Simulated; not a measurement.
**BBrF₂H₂: a reaction over two bond lengths**

A grid of calculations on the system BBrF₂ + H₂, to see where the energy is lowest and how it rises around there.

The runs use an electronic-structure code; RKS SPW92 (LDA)/def2-SVP.

## 1. Reference run: BBrF₂H₂, relaxed

Contents of input.yaml:

```yaml
crystal:
  periodic: [false, false, false]
  atoms:
    - { symbol: B, position_ang: [-0.201112, -0.41211, 0.131872] }
    - { symbol: Br, position_ang: [-0.880251, 1.613637, -0.918725] }
    - { symbol: F, position_ang: [-0.190483, -1.416861, -0.729653] }
    - { symbol: F, position_ang: [-0.694297, -0.503943, 1.356677] }
    - { symbol: H, position_ang: [0.719617, 0.710534, -0.137586] }
    - { symbol: H, position_ang: [1.246526, 0.008842, 0.297515] }
basis:
  gaussian: { orbitals: def2-SVP }
hamiltonian:
  xc: lda
output:
  forces: true
relax:
  f_tol: 0.02
  max_steps: 120
  constraints:
    - { distance: [0, 5] }
    - { distance: [1, 4] }
    - { distance: [0, 1] }
    - { distance: [4, 5] }
  escape_saddle: false
```

Run with:

```console
dft run input.yaml --threads 1 --pin off --max-ram 2560MiB --backend cpu --events-out ev --progress --plain --runs-dir out
```

What it wrote, shortened:

```text
Warning: RAYON_NUM_THREADS=1 ignored (pool sized by the plan → 1); use --threads N
[...]
Functional definition: SPW92
[...]
911 factors; their error is unknown
[...]
mean field -76038.48898122 eV, -2794.3629293208 hartree, gradient 5.2e-5 eV, S^2 0.000000; 0 other end points of the search recorded, 0 dependent functions left out
[...]
reference -76038.48900704 eV, -2794.3629302695 hartree; 30, 30 occupied and 54, 54 virtual orbitals, 911 factors
relax step   1: F+E_penalty+E_count = -76038.48898122 eV  Δ(F+E_penalty+E_count) = +0.000e0 eV  max|allowed force component| = 6.567e-1 eV/Å  Δτ_max = 0.0000 Å  (26 SCF iters, accepted)
[...]
relax step   4: F+E_penalty+E_count = -76038.50009146 eV  Δ(F+E_penalty+E_count) = -6.489e-4 eV  max|allowed force component| = 2.547e-2 eV/Å  Δτ_max = 0.0069 Å  (28 SCF iters, accepted)
[...]
relax step   5: F+E_penalty+E_count = -76038.50015426 eV  Δ(F+E_penalty+E_count) = -6.280e-5 eV  max|allowed force component| = 1.213e-3 eV/Å  Δτ_max = 0.0016 Å  (21 SCF iters, accepted)
  distance B 0 - H 5 held at 1.516672 Å   reaction = +5.2266e-1 eV/Å
  distance Br 1 - H 4 held at 1.996334 Å   reaction = +1.9412e-1 eV/Å
  distance B 0 - Br 1 held at 2.380889 Å   reaction = +1.6134e0 eV/Å
  distance H 4 - H 5 held at 0.979448 Å   reaction = +6.1129e-1 eV/Å
911 factors; their error is unknown
mean field -76038.50015426 eV, -2794.3633399226 hartree, gradient 1.8e-5 eV, S^2 0.000000; 1 other end points of the search recorded, 0 dependent functions left out
[...]
reference -76038.50018014 eV, -2794.3633408737 hartree; 30, 30 occupied and 54, 54 virtual orbitals, 911 factors
Total energy: -76038.50018014 eV, -2794.3633408737 hartree
Atom 0 at    -0.199874    -0.416174     0.133896 Å, force     0.035248     1.516727    -0.655265 eV/Å
Atom 1 at    -0.882796     1.608146    -0.916998 Å, force     0.618381    -1.459864     0.788252 eV/Å
Atom 2 at    -0.191509    -1.404320    -0.723525 Å, force     0.000748    -0.000002    -0.001213 eV/Å
Atom 3 at    -0.690775    -0.499537     1.343748 Å, force     0.000241     0.000953     0.001005 eV/Å
Atom 4 at     0.717464     0.705914    -0.135656 Å, force     0.175715    -0.348625     0.195003 eV/Å
Atom 5 at     1.247490     0.006070     0.298634 Å, force    -0.830333     0.290811    -0.327782 eV/Å
Dipole moment:     0.432252    -0.125156     0.159165 e Å
```

It took 6.6 s on 1 thread of Intel Xeon Platinum 8488C (Sapphire Rapids), shared host; peak memory 0.14 GiB.

Step by step:

| step | energy from step 1 (eV) | largest force component (eV/Å) |
| --- | --- | --- |
| 1 | 0.0000 | 0.6567 |
| 2 | -0.0092 | 0.2679 |
| 3 | -0.0105 | 0.0657 |
| 4 | -0.0111 | 0.0255 |
| 5 | -0.0112 | 0.0012 |

Distances of close pairs at the start and the end, largest changes first:

| bond | before (Å) | after (Å) | change (Å) |
| --- | --- | --- | --- |
| B1–F3 | 1.324 | 1.308 | -0.015 |
| B1–F4 | 1.324 | 1.308 | -0.015 |

## 2. Setting up the map

First coordinate, distance B1–H6 (bond that forms): 10 values from 1.035 to 2.535 Å. Second coordinate, distance H5–H6 (bond that breaks): 10 values from 0.666 to 1.866 Å.

Relaxed at each point: all other coordinates. Energies count from a guessed transition structure relaxed with its forming and breaking bonds held. Points are written as (first, second).

Of the runs on the grid, 3 are shown in the steps below; the others differ only in the two coordinates.

## 3. Point (1.939 Å, 1.101 Å)

Contents of input.yaml:

```yaml
crystal:
  periodic: [false, false, false]
  atoms:
    - { symbol: B, position_ang: [-0.490693, -0.251363, -0.008468] }
    - { symbol: Br, position_ang: [-1.159942, 1.334611, -0.864219] }
    - { symbol: F, position_ang: [-0.208633, -1.302616, -0.748128] }
    - { symbol: F, position_ang: [-0.698598, -0.414681, 1.280675] }
    - { symbol: H, position_ang: [1.157249, 0.7975, -0.069533] }
    - { symbol: H, position_ang: [1.400616, -0.163354, 0.409772] }
basis:
  gaussian: { orbitals: def2-SVP }
hamiltonian:
  xc: lda
output:
  forces: true
relax:
  f_tol: 0.015
  max_steps: 60
  escape_saddle: false
  constraints: [{ distance: [0, 5] }, { distance: [4, 5] }]
```

Run with:

```console
dft run input.yaml --threads 1 --pin off --max-ram 2560MiB --backend cpu --events-out ev --progress --plain --runs-dir out
```

What it wrote, shortened:

```text
Warning: RAYON_NUM_THREADS=1 ignored (pool sized by the plan → 1); use --threads N
[...]
[... 1 set-up line as earlier in the session ...]
[...]
911 factors; their error is unknown
[...]
mean field -76038.63344979 eV, -2794.3682384430 hartree, gradient 1.7e-5 eV, S^2 0.000000; 0 other end points of the search recorded, 0 dependent functions left out
[...]
reference -76038.63347561 eV, -2794.3682393916 hartree; 30, 30 occupied and 54, 54 virtual orbitals, 911 factors
relax step   1: F+E_penalty+E_count = -76038.63344979 eV  Δ(F+E_penalty+E_count) = +0.000e0 eV  max|allowed force component| = 9.232e-2 eV/Å  Δτ_max = 0.0000 Å  (27 SCF iters, accepted)
[...]
relax step   6: F+E_penalty+E_count = -76038.65791176 eV  Δ(F+E_penalty+E_count) = -3.733e-4 eV  max|allowed force component| = 3.211e-2 eV/Å  Δτ_max = 0.0033 Å  (29 SCF iters, accepted)
[...]
  distance H 4 - H 5 held at 1.101000 Å   reaction = +3.5433e0 eV/Å
911 factors; their error is unknown
[...]
mean field -76038.65798177 eV, -2794.3691399764 hartree, gradient 2.1e-5 eV, S^2 0.000000; 1 other end points of the search recorded, 0 dependent functions left out
[...]
reference -76038.65800753 eV, -2794.3691409231 hartree; 30, 30 occupied and 54, 54 virtual orbitals, 911 factors
Total energy: -76038.65800753 eV, -2794.3691409231 hartree
Atom 0 at    -0.427789    -0.255273     0.008435 Å, force    -0.045369    -0.008864    -0.007081 eV/Å
Atom 1 at    -1.070613     1.370139    -0.858196 Å, force     0.001080    -0.003873     0.001955 eV/Å
Atom 2 at    -0.221805    -1.312678    -0.752025 Å, force    -0.001213     0.009724     0.008117 eV/Å
Atom 3 at    -0.713748    -0.421155     1.284970 Å, force     0.003678     0.000850    -0.012143 eV/Å
Atom 4 at     0.968765     0.734839    -0.087623 Å, force     1.597696    -2.737462     1.583902 eV/Å
Atom 5 at     1.465188    -0.115774     0.404538 Å, force    -1.555873     2.739624    -1.574751 eV/Å
Dipole moment:     0.241269     0.103706     0.012879 e Å
```

It took 7.2 s on 1 thread of Intel Xeon Platinum 8488C (Sapphire Rapids), shared host; peak memory 0.14 GiB.

Relaxation path:

| step | energy from step 1 (eV) | largest force component (eV/Å) |
| --- | --- | --- |
| 1 | 0.0000 | 0.0923 |
| 2 | -0.0063 | 0.1617 |
| 3 | -0.0201 | 0.3903 |
| 4 | -0.0237 | 0.1593 |
| 5 | -0.0241 | 0.0939 |
| 6 | -0.0245 | 0.0321 |
| 7 | -0.0245 | 0.0121 |

Distances of close pairs at the start and the end, largest changes first:

| bond | before (Å) | after (Å) | change (Å) |
| --- | --- | --- | --- |
| B1–Br2 | 1.922 | 1.951 | +0.029 |
| B1–F4 | 1.316 | 1.319 | +0.003 |
| B1–F3 | 1.316 | 1.319 | +0.003 |

On the map this point reads −15 kJ/mol.

## 4. The run at (1.415 Å, 1.702 Å)

Contents of input.yaml:

```yaml
crystal:
  periodic: [false, false, false]
  atoms:
    - { symbol: B, position_ang: [0.004482, -0.731548, 0.321279] }
    - { symbol: Br, position_ang: [-0.646666, 1.872973, -0.975882] }
    - { symbol: F, position_ang: [-0.272895, -1.543874, -0.657778] }
    - { symbol: F, position_ang: [-0.762754, -0.656134, 1.370578] }
    - { symbol: H, position_ang: [0.40795, 1.157649, -0.408118] }
    - { symbol: H, position_ang: [1.269885, -0.098971, 0.350023] }
basis:
  gaussian: { orbitals: def2-SVP }
hamiltonian:
  xc: lda
output:
  forces: true
relax:
  f_tol: 0.015
  max_steps: 60
  escape_saddle: false
  constraints: [{ distance: [0, 5] }, { distance: [4, 5] }]
```

Run with:

```console
dft run input.yaml --threads 1 --pin off --max-ram 2560MiB --backend cpu --events-out ev --progress --plain --runs-dir out
```

What it wrote:

```text
Warning: RAYON_NUM_THREADS=1 ignored (pool sized by the plan → 1); use --threads N
The last accepted step is kept in <dir> (removed where the run ends without a failure and the disk answers)
Engine: dft, x86_64-unknown-linux-gnu
[... 1 set-up line as earlier in the session ...]
  exchange = slater_x
  correlation = pw_c
911 factors; their error is unknown
mean field evaluation 1: about -76037.2426 eV, gradient 3.2e1 eV
mean field evaluation 2: about -76034.5255 eV, gradient 5.4e1 eV
mean field evaluation 4: about -76038.7619 eV, gradient 1.1e0 eV
mean field evaluation 8: about -76038.7634 eV, gradient 1.2e-2 eV
mean field evaluation 16: about -76038.6863 eV, gradient 4.1e-5 eV
mean field -76038.68628391 eV, -2794.3701800609 hartree, gradient 4.1e-5 eV, S^2 0.000000; 0 other end points of the search recorded, 0 dependent functions left out
the calculation of the forces begins
reference -76038.68631135 eV, -2794.3701810695 hartree; 30, 30 occupied and 54, 54 virtual orbitals, 911 factors
relax step   1: F+E_penalty+E_count = -76038.68628391 eV  Δ(F+E_penalty+E_count) = +0.000e0 eV  max|allowed force component| = 1.245e0 eV/Å  Δτ_max = 0.0000 Å  (26 SCF iters, accepted)
  distance B 0 - H 5 held at 1.415000 Å   reaction = +2.6615e0 eV/Å
  distance H 4 - H 5 held at 1.702000 Å   reaction = +7.1379e-1 eV/Å
these checks for a lower state are left out or cut short: starts, cluster_reference, orbital_swaps, neighbouring_geometries, increment
911 factors; their error is unknown
mean field -76038.26556364 eV, -2794.3547188763 hartree, gradient 1.0e-5 eV, S^2 0.000000; 0 other end points of the search recorded, 0 dependent functions left out
the calculation of the forces begins
reference -76038.26559142 eV, -2794.3547198970 hartree; 30, 30 occupied and 54, 54 virtual orbitals, 911 factors
relax step   2: F+E_penalty+E_count = -76038.26556364 eV  Δ(F+E_penalty+E_count) = +4.207e-1 eV  max|allowed force component| = 2.514e0 eV/Å  Δτ_max = 0.1940 Å  (32 SCF iters, rejected (line search))
  distance B 0 - H 5 held at 1.415000 Å   reaction = +1.5974e0 eV/Å
  distance H 4 - H 5 held at 1.702000 Å   reaction = -3.1069e-1 eV/Å
these checks for a lower state are left out or cut short: starts, cluster_reference, orbital_swaps, neighbouring_geometries, increment
911 factors; their error is unknown
mean field evaluation 32: about -76038.6616 eV, gradient 1.9e-4 eV
mean field -76038.66159057 eV, -2794.3692725976 hartree, gradient 1.1e-5 eV, S^2 0.000000; 0 other end points of the search recorded, 0 dependent functions left out
the calculation of the forces begins
reference -76038.66161824 eV, -2794.3692736145 hartree; 30, 30 occupied and 54, 54 virtual orbitals, 911 factors
relax step   3: F+E_penalty+E_count = -76038.66159057 eV  Δ(F+E_penalty+E_count) = +2.469e-2 eV  max|allowed force component| = 8.633e-1 eV/Å  Δτ_max = 0.0946 Å  (32 SCF iters, rejected (line search))
  distance B 0 - H 5 held at 1.415000 Å   reaction = +2.2468e0 eV/Å
  distance H 4 - H 5 held at 1.702000 Å   reaction = +1.9280e-2 eV/Å
these checks for a lower state are left out or cut short: starts, cluster_reference, orbital_swaps, neighbouring_geometries, increment
911 factors; their error is unknown
mean field -76038.72308152 eV, -2794.3715323483 hartree, gradient 1.3e-5 eV, S^2 0.000000; 0 other end points of the search recorded, 0 dependent functions left out
the calculation of the forces begins
reference -76038.72310897 eV, -2794.3715333571 hartree; 30, 30 occupied and 54, 54 virtual orbitals, 911 factors
relax step   4: F+E_penalty+E_count = -76038.72308152 eV  Δ(F+E_penalty+E_count) = -3.680e-2 eV  max|allowed force component| = 7.161e-1 eV/Å  Δτ_max = 0.0472 Å  (28 SCF iters, accepted)
  distance B 0 - H 5 held at 1.415000 Å   reaction = +2.6231e0 eV/Å
  distance H 4 - H 5 held at 1.702000 Å   reaction = +3.5863e-1 eV/Å
these checks for a lower state are left out or cut short: starts, cluster_reference, orbital_swaps, neighbouring_geometries, increment
911 factors; their error is unknown
mean field -76038.74056694 eV, -2794.3721749256 hartree, gradient 1.2e-5 eV, S^2 0.000000; 0 other end points of the search recorded, 0 dependent functions left out
the calculation of the forces begins
reference -76038.74059443 eV, -2794.3721759356 hartree; 30, 30 occupied and 54, 54 virtual orbitals, 911 factors
relax step   5: F+E_penalty+E_count = -76038.74056694 eV  Δ(F+E_penalty+E_count) = -1.749e-2 eV  max|allowed force component| = 4.590e-2 eV/Å  Δτ_max = 0.0228 Å  (27 SCF iters, accepted)
  distance B 0 - H 5 held at 1.415000 Å   reaction = +2.6386e0 eV/Å
  distance H 4 - H 5 held at 1.702000 Å   reaction = -3.0499e-2 eV/Å
these checks for a lower state are left out or cut short: starts, cluster_reference, orbital_swaps, neighbouring_geometries, increment
911 factors; their error is unknown
mean field -76038.74067151 eV, -2794.3721787685 hartree, gradient 1.3e-5 eV, S^2 0.000000; 0 other end points of the search recorded, 0 dependent functions left out
the calculation of the forces begins
reference -76038.74069899 eV, -2794.3721797784 hartree; 30, 30 occupied and 54, 54 virtual orbitals, 911 factors
relax step   6: F+E_penalty+E_count = -76038.74067151 eV  Δ(F+E_penalty+E_count) = -1.046e-4 eV  max|allowed force component| = 9.201e-3 eV/Å  Δτ_max = 0.0029 Å  (28 SCF iters, accepted)
  distance B 0 - H 5 held at 1.415000 Å   reaction = +2.6343e0 eV/Å
  distance H 4 - H 5 held at 1.702000 Å   reaction = -3.1649e-2 eV/Å
911 factors; their error is unknown
mean field evaluation 64: about -76038.8204 eV, gradient 3.2e-1 eV
mean field -76038.74067151 eV, -2794.3721787685 hartree, gradient 1.3e-5 eV, S^2 0.000000; 1 other end points of the search recorded, 0 dependent functions left out
the calculation of the forces begins
reference -76038.74069899 eV, -2794.3721797784 hartree; 30, 30 occupied and 54, 54 virtual orbitals, 911 factors
Total energy: -76038.74069899 eV, -2794.3721797784 hartree
Atom 0 at     0.010723    -0.755394     0.333224 Å, force     2.338125     1.216130     0.032430 eV/Å
Atom 1 at    -0.682304     1.881230    -0.988101 Å, force    -0.004775    -0.000987    -0.000723 eV/Å
Atom 2 at    -0.282650    -1.548036    -0.658694 Å, force    -0.002588     0.004288     0.008632 eV/Å
Atom 3 at    -0.772657    -0.660030     1.370273 Å, force     0.001732    -0.003509    -0.009201 eV/Å
Atom 4 at     0.459886     1.186841    -0.408355 Å, force    -0.011406     0.022191    -0.012465 eV/Å
Atom 5 at     1.267003    -0.104515     0.351755 Å, force    -2.321087    -1.238113    -0.018674 eV/Å
Dipole moment:     0.214541    -0.049238     0.073361 e Å
```

It took 6.2 s on 1 thread of Intel Xeon Platinum 8488C (Sapphire Rapids), shared host; peak memory 0.13 GiB.

The steps of the relaxation: (the energy doesn't fall at every step)

| step | energy from step 1 (eV) | largest force component (eV/Å) |
| --- | --- | --- |
| 1 | 0.0000 | 1.2454 |
| 2 | 0.4207 | 2.5143 |
| 3 | 0.0247 | 0.8633 |
| 4 | -0.0368 | 0.7161 |
| 5 | -0.0543 | 0.0459 |
| 6 | -0.0544 | 0.0092 |

Distances of close pairs at the start and the end, largest changes first:

| bond | before (Å) | after (Å) | change (Å) |
| --- | --- | --- | --- |
| Br2–H5 | 1.395 | 1.457 | +0.062 |
| B1–F3 | 1.302 | 1.303 | +0.001 |
| B1–F4 | 1.302 | 1.303 | +0.001 |
| B1–H6 | 1.415 | 1.415 | +0.000 |

On the map this point reads −23 kJ/mol.

(Continued in part 2 of 2.)
